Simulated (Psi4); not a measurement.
# GeH2 (SMILES [H][Ge][H]) at PBE/def2-TZVPD (sweep point 6)

Aim: the vertical ionisation energy of GeH2 at PBE/def2-TZVPD (sweep point 6), from 2 runs. Input form: a Python script.

The results are computed with Psi4 1.11.

4 further runs of the same task are left out: 4 set aside as unsound or not needed.

## (1) The molecule

GeH2: 3 atoms, total charge 0, spin state singlet. SMILES: `[H][Ge][H]`. The shape comes from GFN2-xTB, which is rough for such elements, and wasn't checked as a minimum.

Bond lengths: Ge1–H2 1.609 Å, Ge1–H3 1.607 Å. Angles: H2–Ge1–H3 86.5°.

## (2) A single-point energy at PBE/def2-TZVPD (sweep point 6)

The input, geh2.py:

```python
import psi4

psi4.set_memory(1600000000)
psi4.set_num_threads(1)
psi4.set_output_file('psi4.out', False)

mol = psi4.geometry("""
0 1
Ge     0.004590    -0.009050    -0.781020
H      1.098840    -0.017820     0.398440
H     -1.103430     0.026870     0.382580
symmetry c1
""")

psi4.set_options({
    'basis': 'def2-TZVPD',
    'reference': 'rks',
    'puream': True,
    'scf_type': 'pk',
    'dft_radial_points': 99,
    'dft_spherical_points': 590,
})

energy_value, wavefunction = psi4.energy("PBE", molecule=mol, return_wfn=True)
print('E =', round(energy_value, 9))
```

Run with:

```bash
python geh2.py
```

psi4.out:

```text
[...]
  Running in c1 symmetry.
[...]
  Nuclear repulsion =   21.301569509305626
[...]
  Multiplicity = 1
[...]
  Nalpha       = 17
  Nbeta        = 17
[...]
    Number of basis functions: 72
[...]
   @RKS iter   1: -2076.17916287326307   -1.57175e+00   4.40389e-02 ADIIS/DIIS
[...]
   @RKS iter   9: -2077.82216435390274   -4.74301e-09   6.21506e-08 DIIS
[...]
    Orbital Energies [Eh]
    ---------------------
    Doubly Occupied:
       1A   -397.070175     2A    -49.176077     3A    -43.792695
       4A    -43.788227     5A    -43.787287     6A     -5.976922
       7A     -4.202101     8A     -4.188359     9A     -4.185391
      10A     -1.104599    11A     -1.101271    12A     -1.098958
      13A     -1.090312    14A     -1.088356    15A     -0.470999
      16A     -0.271239    17A     -0.221520
[...]
  @RKS Final Energy: -2077.82216435390274
   => Energetics <=
    Nuclear Repulsion Energy =             21.3015695093056259
    One-Electron Energy =               -2937.5259278802050176
    Two-Electron Energy =                 917.7658988233854416
    DFT Exchange-Correlation Energy =     -79.3637048063887391
    Empirical Dispersion Energy =           0.0000000000000000
    VV10 Nonlocal Energy =                  0.0000000000000000
    Total Energy =                      -2077.8221643539027355
[...]
 Multipole Moments:
 ------------------------------------------------------------------------------------
     Multipole            Electronic (a.u.)      Nuclear  (a.u.)        Total (a.u.)
 ------------------------------------------------------------------------------------
 L = 1.  Multiply by 2.5417464519 to convert [e a0] to [Debye]
 Dipole X            :         -0.0143738            0.0148500            0.0004763
 Dipole Y            :         -2.5620102            2.4299087           -0.1321014
 Dipole Z            :         -0.0000000           -0.0000000           -0.0000000
 Magnitude           :                                                    0.1321023
[...]
```

Standard output:

```text
E = -2077.822164354
```

Run time: 9.3 s. Hardware: 1 thread of AMD EPYC 7R43 (Zen 3), shared host; peak memory 0.62 GiB.

## (3) The doublet cation, same level

The input, calc.py:

```python
import psi4

psi4.set_memory(1600000000)
psi4.set_num_threads(1)
psi4.set_output_file('output.dat', False)

geom = psi4.geometry("""
1 2
Ge     0.004590    -0.009050    -0.781020
H      1.098840    -0.017820     0.398440
H     -1.103430     0.026870     0.382580
units angstrom
symmetry c1
""")

options = {'basis': 'def2-TZVPD', 'reference': 'uks', 'puream': True, 'scf_type': 'pk', 'dft_radial_points': 99, 'dft_spherical_points': 590, 'maxiter': 150}
psi4.set_options(options)

e = psi4.energy("pbe")
print(f'pbe energy: {e:.10f} Eh')
for k, v in sorted(psi4.core.scalar_variables().items()):
    print(f'{k:45s} {v:18.10f}')
```

Run with:

```bash
python calc.py
```

output.dat:

```text
[...]
  Running in c1 symmetry.
[...]
  Nuclear repulsion =   21.301569509305626
[...]
  Multiplicity = 2
[...]
  Nalpha       = 17
  Nbeta        = 16
[...]
    Number of basis functions: 72
[...]
   @UKS iter   1: -2076.06906595836472   -1.46165e+00   4.23423e-02 DIIS/ADIIS
[...]
   @UKS iter  10: -2077.47156347729015   -3.23198e-08   1.14561e-07 DIIS
[...]
   @S^2 Observed:                7.526978045E-01
[...]
    Orbital Energies [Eh]
    ---------------------
    Alpha Occupied:
       1A   -397.401481     2A    -49.504387     3A    -44.121183
       4A    -44.117677     5A    -44.115722     6A     -6.305558
       7A     -4.530092     8A     -4.518494     9A     -4.513459
      10A     -1.432731    11A     -1.430425    12A     -1.426011
      13A     -1.419762    14A     -1.417413    15A     -0.772744
      16A     -0.556983    17A     -0.533550
    Alpha Virtual:
      18A     -0.418521    19A     -0.264355    20A     -0.219372
      21A     -0.146433    22A     -0.135714    23A     -0.128693
      24A     -0.119635    25A     -0.076882    26A     -0.076311
[...]
  @UKS Final Energy: -2077.47156347729015
   => Energetics <=
    Nuclear Repulsion Energy =             21.3015695093056259
    One-Electron Energy =               -2926.6057214711727283
    Two-Electron Energy =                 906.9328462386997671
    DFT Exchange-Correlation Energy =     -79.1002577541226657
    Empirical Dispersion Energy =           0.0000000000000000
    VV10 Nonlocal Energy =                  0.0000000000000000
    Total Energy =                      -2077.4715634772901467
[...]
 Multipole Moments:
 ------------------------------------------------------------------------------------
     Multipole            Electronic (a.u.)      Nuclear  (a.u.)        Total (a.u.)
 ------------------------------------------------------------------------------------
 L = 1.  Multiply by 2.5417464519 to convert [e a0] to [Debye]
 Dipole X            :         -0.0142459            0.0148500            0.0006042
 Dipole Y            :         -2.3469807            2.4299087            0.0829280
 Dipole Z            :         -0.0000000           -0.0000000           -0.0000000
 Magnitude           :                                                    0.0829302
[...]
```

On the terminal:

```text
pbe energy: -2077.4715634773 Eh
CURRENT ENERGY                                  -2077.4715634773
CURRENT REFERENCE ENERGY                        -2077.4715634773
DD SOLVATION ENERGY                                 0.0000000000
DFT FUNCTIONAL TOTAL ENERGY                     -2077.4715634773
DFT TOTAL ENERGY                                -2077.4715634773
DFT VV10 ENERGY                                     0.0000000000
DFT XC ENERGY                                     -79.1002577541
GRID ELECTRONS ALPHA                               17.0000000166
GRID ELECTRONS BETA                                16.0000000074
GRID ELECTRONS TOTAL                               33.0000000240
NUCLEAR REPULSION ENERGY                           21.3015695093
ONE-ELECTRON ENERGY                             -2926.6057214712
PCM POLARIZATION ENERGY                             0.0000000000
PE ENERGY                                           0.0000000000
SCF ITERATION ENERGY                            -2077.4715634773
SCF ITERATIONS                                     10.0000000000
SCF TOTAL ENERGY                                -2077.4715634773
TWO-ELECTRON ENERGY                               906.9328462387
XC GRID RADIAL POINTS                              99.0000000000
XC GRID SPHERICAL POINTS                          590.0000000000
XC GRID TOTAL POINTS                           169037.0000000000
```

It took 13 s on 1 thread of AMD EPYC 7R43 (Zen 3), shared host; peak memory 0.62 GiB.

## (4) What came out

At PBE/def2-TZVPD (sweep point 6):

```
                                          quantity           value
                        singlet GeH2: total energy  -2077.82216 Eh
                       singlet GeH2: dipole moment          0.34 D
                         singlet GeH2: HOMO energy        -6.03 eV
                         singlet GeH2: LUMO energy        -3.95 eV
                       singlet GeH2: HOMO–LUMO gap         2.07 eV
                      doublet cation: total energy  -2077.47156 Eh
doublet cation: HOMO energy (highest over α and β)       -14.52 eV
 doublet cation: LUMO energy (lowest over α and β)       -13.08 eV
                              doublet cation: ⟨S²⟩           0.753
vertical ionisation energy (to the doublet cation)        9.540 eV
```

In words: Removing an electron at fixed nuclei costs 9.54 eV (220 kcal/mol). −ε(HOMO) before ionisation, 6.03 eV, is 3.51 eV below this ionisation energy.
